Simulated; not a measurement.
**RbAu (CsCl type): a single-point run**

The task is a single-point run on RbAu (CsCl type). The structure is shown as the input types it.

Program: an electronic-structure code. Level of theory: DFT, PBE, norm-conserving pseudopotentials, the program's default files, scalar-relativistic (as first typed). These are calculated values, not measurements.

## Step 1: The starting structure

Symmetry: Pm-3m, No. 221, cubic system. The conventional cell has a = 4.197 Å, b = 4.197 Å, c = 4.197 Å, α = 90.00°, β = 90.00°, γ = 90.00°. Around Rb (site symmetry m-3m) lie 8 Au at 3.63 Å. Around Au (site symmetry m-3m) lie 8 Rb at 3.63 Å.

As a file:

```cif
data_structure
_symmetry_space_group_name_H-M 'P 1'
_symmetry_Int_Tables_number 1
_cell_length_a 4.1973
_cell_length_b 4.1973
_cell_length_c 4.1973
_cell_angle_alpha 90.000
_cell_angle_beta 90.000
_cell_angle_gamma 90.000
_cell_volume 73.95
loop_
_atom_site_label
_atom_site_type_symbol
_atom_site_fract_x
_atom_site_fract_y
_atom_site_fract_z
_atom_site_occupancy
Rb1 Rb 0.00000 0.00000 0.00000 1
Au1 Au 0.50000 0.50000 0.50000 1
```

## Step 2: The calculation

File input.yaml:

```yaml
crystal:
  lattice:
    - [4.1973045504, 0.0, 0.0]
    - [0.0, 4.1973045504, 0.0]
    - [0.0, 0.0, 4.1973045504]
  atoms:
    - { symbol: Rb, position: [0.0, 0.0, 0.0] }
    - { symbol: Au, position: [0.5, 0.5, 0.5] }
kpoints:
  mp_grid: { grid: [9, 9, 9] }
scf:
  occupations: { method: fermi_dirac, width: 0.05 }
hamiltonian:
  xc: pbe
  pseudopotentials: { kind: nc }
output:
  forces: true
  stress: true
  eigenvalues: true
  efg: { contact_densities: true }
```

The run is started by

```console
$ dft run input.yaml --threads 1 --pin off --max-ram 2048MiB --backend cpu --events-out ev --progress --plain --runs-dir out
```

**Question.** How will this run end, and is anything wrong with its input?

Nothing was computed: the input was turned down at the start. It says: «output.efg without hamiltonian.pseudopotentials.kind: paw|paw_fr|all_electron or hamiltonian.pseudopotentials.kind: all_electron — the all-electron EFG reconstruction needs the PAW one-centre densities; drop the efg request ...»

The suspect setting: hamiltonian.pseudopotentials.kind is nc. The program refuses this combination of settings.

Fix: set hamiltonian.pseudopotentials.kind to paw.

Timing: the run behind this (2 atoms in its input) lasted 0.02 s of wall time on one thread of Arm Neoverse V2. The host was shared, and the program was a development build.
